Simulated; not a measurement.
**MgTlCl3: properties of a relaxed candidate**

Program: an electronic-structure code. Level of theory: DFT PBE, scalar-relativistic, plane waves, PAW. These are calculated values, not measurements.

### Step 1. The structure to begin with

It takes space group Pm-3m (No. 221, cubic). The conventional cell has a = 5.035 Å, b = 5.035 Å, c = 5.035 Å, α = 90.00°, β = 90.00°, γ = 90.00°. Mg (site symmetry m-3m) is surrounded by 6 Cl at 2.52 Å. Tl (site symmetry m-3m) has 12 Cl at 3.56 Å as nearest neighbours. Around Cl (site symmetry 4/mmm) lie 2 Mg at 2.52 Å and 4 Tl at 3.56 Å.

Structure file:

```xyz
5
Lattice="5.0354 0.0000 0.0000 0.0000 5.0354 0.0000 0.0000 0.0000 5.0354" Properties=species:S:1:pos:R:3 pbc="T T T"
Mg    2.5177    2.5177    2.5177
Tl    0.0000    0.0000    0.0000
Cl    0.0000    2.5177    2.5177
Cl    2.5177    2.5177    0.0000
Cl    2.5177    0.0000    2.5177
```

It is the end of an earlier relaxation with the same method, starting from a generated guess, and another structure or a mixture of phases may lie lower. At a tolerance of 0.02 Å it has space group Pm-3m (No. 221); it has 25.54 Å³/atom, an uncorrected energy of -1.55 eV/atom over the elements and, on its mesh, gap 4.22 eV.

### Step 2. Point at V/V0 = 0.97

input.yaml

```yaml
crystal:
  lattice:
    - [4.9845623686, 0.0, 0.0]
    - [0.0, 4.9845623686, 0.0]
    - [0.0, 0.0, 4.9845623686]
  atoms:
    - { symbol: Mg, position: [0.5, 0.5, 0.5] }
    - { symbol: Tl, position: [0.0, 0.0, 0.0] }
    - { symbol: Cl, position: [0.0, 0.5, 0.5] }
    - { symbol: Cl, position: [0.5, 0.5, 0.0] }
    - { symbol: Cl, position: [0.5, 0.0, 0.5] }
basis:
  ecutwfc: 420
kpoints:
  mp_grid: { grid: [6, 6, 6] }
hamiltonian:
  xc: pbe
scf:
  occupations: { method: gaussian, width: 0.02 }
output:
  forces: true
  stress: true
  eigenvalues: true
```

The run is started by

```
> dft run input.yaml --threads 1 --pin off --max-ram 2048MiB --backend cpu --events-out ev --progress --plain --runs-dir out
```

**Question.** How long does this run take on 1 thread of Intel Xeon 6975P-C (Granite Rapids), shared host, and how much memory does it need?

About 2.3 s, with a peak of 0.4 GiB.
